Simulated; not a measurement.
**CH6AlNS: harmonic frequencies at the relaxed geometry, by script**

Aim: harmonic frequencies at the relaxed geometry, for CH6AlNS, run from a script. SMILES: [AlH2][NH]CS.

Computed with an electronic-structure code, driven from Python. Level of theory: Hartree-Fock/6-31G*.

**1. The system**

Bond lengths: Al1–N2 1.879 Å, N2–C3 1.437 Å, C3–S4 1.829 Å, Al1–H5 1.627 Å, Al1–H6 1.647 Å, N2–H7 1.046 Å, C3–H8 1.118 Å, C3–H9 1.162 Å, S4–H10 1.467 Å. Angles: Al1–N2–C3 110.9°, Al1–N2–H7 106.1°, C3–N2–H7 106.9°, N2–Al1–H5 121.7°, N2–Al1–H6 121.3°, H5–Al1–H6 116.9°, N2–C3–S4 114.4°, N2–C3–H8 112.2°, N2–C3–H9 111.4°, S4–C3–H8 106.8°, S4–C3–H9 109.1°, H8–C3–H9 102.2°, C3–S4–H10 88.9°.

No structure file is read: the coordinates are typed or built in the script.

**2. The code**

The input, ch6alns_freq.py:

```python
from dataclasses import dataclass
import itertools

import dft as az
from ase.data import atomic_numbers, covalent_radii
import numpy as np


@dataclass(frozen=True)
class Options:
    basis: str = '6-31G*'
    functional: str = 'hf'


settings = Options()


def main() -> None:
    geometry = (
        az.Crystal.molecule()
        .atom('Al', (-0.8556, 1.4937, -0.1579))
        .atom('N', (-0.6281, -0.2608, 0.4737))
        .atom('C', (0.7244, -0.704, 0.2769))
        .atom('S', (1.1063, -1.2257, -1.4336))
        .atom('H', (-0.6575, 1.8708, -1.7283))
        .atom('H', (-1.3623, 2.7022, 0.84))
        .atom('H', (-0.7867, -0.2208, 1.5064))
        .atom('H', (0.9899, -1.5618, 0.9435))
        .atom('H', (1.4882, 0.1077, 0.6061))
        .atom('H', (0.0643, -2.2524, -1.3238))
    )

    setup = (
        geometry.calculation()
        .basis(gaussian=settings.basis)
        .functional(settings.functional)
    )
    symbols = [site.symbol for site in geometry.cartesian_sites]
    start = np.array([site.position_ang for site in geometry.cartesian_sites], dtype=float)
    r = setup.relax(force_tolerance=0.003).run(threads=1).report
    end = np.array(r['positions_ang'])

    radius = [covalent_radii[atomic_numbers[s]] for s in symbols]
    span = lambda where, i, j: np.linalg.norm(where[i] - where[j])
    bonded = [(i, j) for i, j in itertools.combinations(range(len(symbols)), 2) if min(span(start, i, j), span(end, i, j)) < 1.2 * (radius[i] + radius[j])]
    print('pair        before    after (A)')
    for i, j in bonded:
        print(f'{symbols[i]}{i}-{symbols[j]}{j}'.ljust(10), f'{span(start, i, j):8.4f} {span(end, i, j):8.4f}')
    for first, second in list(itertools.combinations(bonded, 2)):
        shared = set(first) & set(second)
        if shared and symbols[(j := shared.pop())] != 'H':
            i, k = sorted((set(first) | set(second)) - {j})
            u, v = end[i] - end[j], end[k] - end[j]
            angle = np.degrees(np.arccos(np.clip(u @ v / np.linalg.norm(u) / np.linalg.norm(v), -1, 1)))
            print(f'final angle {symbols[i]}{i}-{symbols[j]}{j}-{symbols[k]}{k}: {angle:.2f} deg')

    minimum = az.Crystal.molecule()
    for symbol, place in zip(symbols, end):
        minimum = minimum.atom(symbol, place.tolist())
    vibrating = (
        minimum.calculation()
        .basis(gaussian=settings.basis)
        .functional(settings.functional)
        .phonons(temperatures=(200, 600, 100))
    )
    vib = vibrating.run(threads=1).report['vibrations']
    sums = vib['harmonic_sums']
    modes = [m['omega_inv_cm'] for m in sums['modes_at_gamma'] if m['rigid_motion'] == 'no']
    print('frequencies (1/cm):', ' '.join(f'{w:.0f}' for w in modes))
    print('imaginary modes:', sum(w < 0 for w in modes), ' zero-point energy:', round(sums['zero_point_energy_ev'], 4), 'eV')
    print('T (K)   F_vib (eV)   S_vib (meV/K)   C_vib (meV/K)')
    for row in zip(sums['temperatures_k'], sums['vibrational_free_energy_ev'], vib['entropy_ev_per_k'], vib['heat_capacity_ev_per_k']):
        print(f'{row[0]:6.1f} {row[1]:11.4f} {1000 * row[2]:13.4f} {1000 * row[3]:15.4f}')


if __name__ == '__main__':
    main()
```

**3. Launch**

Command:

```
$ python ch6alns_freq.py
```

The log of the run:

```text
pair        before    after (A)
Al0-N1       1.8785   1.7837
Al0-H4       1.6271   1.5799
Al0-H5       1.6471   1.5804
N1-C2        1.4368   1.4316
N1-H6        1.0456   1.0001
C2-S3        1.8286   1.8421
C2-H7        1.1183   1.0821
C2-H8        1.1622   1.0813
S3-H9        1.4669   1.3278
final angle N1-Al0-H4: 118.05 deg
final angle N1-Al0-H5: 117.22 deg
final angle Al0-N1-C2: 128.53 deg
final angle Al0-N1-H6: 118.97 deg
final angle H4-Al0-H5: 124.69 deg
final angle C2-N1-H6: 112.10 deg
final angle N1-C2-S3: 115.83 deg
final angle N1-C2-H7: 111.61 deg
final angle N1-C2-H8: 110.13 deg
final angle S3-C2-H7: 107.58 deg
final angle S3-C2-H8: 103.64 deg
final angle C2-S3-H9: 97.50 deg
final angle H7-C2-H8: 107.47 deg
frequencies (1/cm): 65 208 225 267 396 579 605 659 738 750 835 867 1109 1225 1358 1471 1567 1636 2041 2044 2900 3247 3304 3795
imaginary modes: 0  zero-point energy: 1.9768 eV
T (K)   F_vib (eV)   S_vib (meV/K)   C_vib (meV/K)
 200.0      1.9469        0.3536          0.4402
 300.0      1.9005        0.5756          0.6654
 400.0      1.8319        0.7943          0.8586
 500.0      1.7419        1.0037          1.0193
 600.0      1.6315        1.2017          1.1526
```

Wall time 2.2 min (1 thread of Arm Neoverse V1, shared host); peak memory 0.23 GiB.

**4. The runs side by side**

The 2 runs, in the order started:

```tsv
run	kind of run	energy from run 1 (eV)	SCF cycles in all	CPU time (s)
1	relaxation	0.0000	169	47
2	phonons	0.0000	372	84
```

**5. How the relaxation of run 1 went**

Step by step:

| step | energy from step 1 (eV) | largest force component (eV/Å) |
| --- | --- | --- |
| 1 | 0.0000 | 2.5031 |
| 2 | -0.6394 | 1.2178 |
| 3 | -0.8440 | 0.7933 |
| 4 | -0.9520 | 0.5332 |
| 5 | -1.0218 | 0.2580 |
| 6 | -1.0555 | 0.2773 |
| 7 | -1.0601 | 0.2657 |
| 8 | -1.0842 | 0.1674 |
| 9 | -1.1012 | 0.5120 |
| 10 | -1.0868 | 0.4859 |
| 11 | -1.1214 | 0.2380 |
| 12 | -1.1371 | 0.1486 |
| 13 | -1.1512 | 0.2010 |
| 14 | -1.1581 | 0.2705 |
| 15 | -1.1608 | 0.3191 |
| 16 | -1.1699 | 0.0881 |
| 17 | -1.1703 | 0.1249 |
| 18 | -1.1707 | 0.0677 |
| 19 | -1.1716 | 0.0095 |
| 20 | -1.1717 | 0.0097 |
| 21 | -1.1717 | 0.0040 |
| 22 | -1.1718 | 0.0018 |

Step 1 is the start. Step 10 was tried and not accepted.

Before: Bond lengths: Al1–N2 1.879 Å, N2–C3 1.437 Å, C3–S4 1.829 Å, Al1–H5 1.627 Å, Al1–H6 1.647 Å, N2–H7 1.046 Å, C3–H8 1.118 Å, C3–H9 1.162 Å, S4–H10 1.467 Å. Angles: Al1–N2–C3 110.9°, Al1–N2–H7 106.1°, C3–N2–H7 106.9°, N2–Al1–H5 121.7°, N2–Al1–H6 121.3°, H5–Al1–H6 116.9°, N2–C3–S4 114.4°, N2–C3–H8 112.2°, N2–C3–H9 111.4°, S4–C3–H8 106.8°, S4–C3–H9 109.1°, H8–C3–H9 102.2°, C3–S4–H10 88.9°.

After: Bond lengths: Al1–N2 1.784 Å, N2–C3 1.432 Å, C3–S4 1.842 Å, Al1–H5 1.580 Å, Al1–H6 1.580 Å, N2–H7 1.000 Å, C3–H8 1.082 Å, C3–H9 1.081 Å, S4–H10 1.328 Å. Angles: Al1–N2–C3 128.5°, Al1–N2–H7 119.0°, C3–N2–H7 112.1°, N2–Al1–H5 118.1°, N2–Al1–H6 117.2°, H5–Al1–H6 124.7°, N2–C3–S4 115.8°, N2–C3–H8 111.6°, N2–C3–H9 110.1°, S4–C3–H8 107.6°, S4–C3–H9 103.6°, H8–C3–H9 107.5°, C3–S4–H10 97.5°.

**6. Harmonic frequencies**

Frequencies (cm⁻¹; negative: imaginary): 65, 208, 225, 267, 396, 579, 605, 659, 738, 750, 835, 867, 1109, 1225, 1358, 1471, 1567, 1636, 2041, 2044, 2900, 3247, 3304, 3795.

**7. What came out**

| quantity | value |
| --- | --- |
| runs compared | 2 |
| moves of the relaxation of run 1 | 20 |
| energy gained in run 1 | 1.172 eV |
| last largest force component of run 1 | 0.0018 eV/Å |
| highest frequency | 3795 cm⁻¹ |
| imaginary modes | 0 |
| zero-point energy | 1.977 eV |

Run 1: The relaxation took 20 moves; the largest shift is 1.439 Å, of atom 5 (H). So large a move can change the bonding: the results belong to the relaxed structure. All frequencies are real, so the geometry is a minimum. The values are harmonic; measured fundamentals also hold anharmonic shifts, mostly downward for stretches. The frequencies are harmonic and unscaled, in a modest basis.
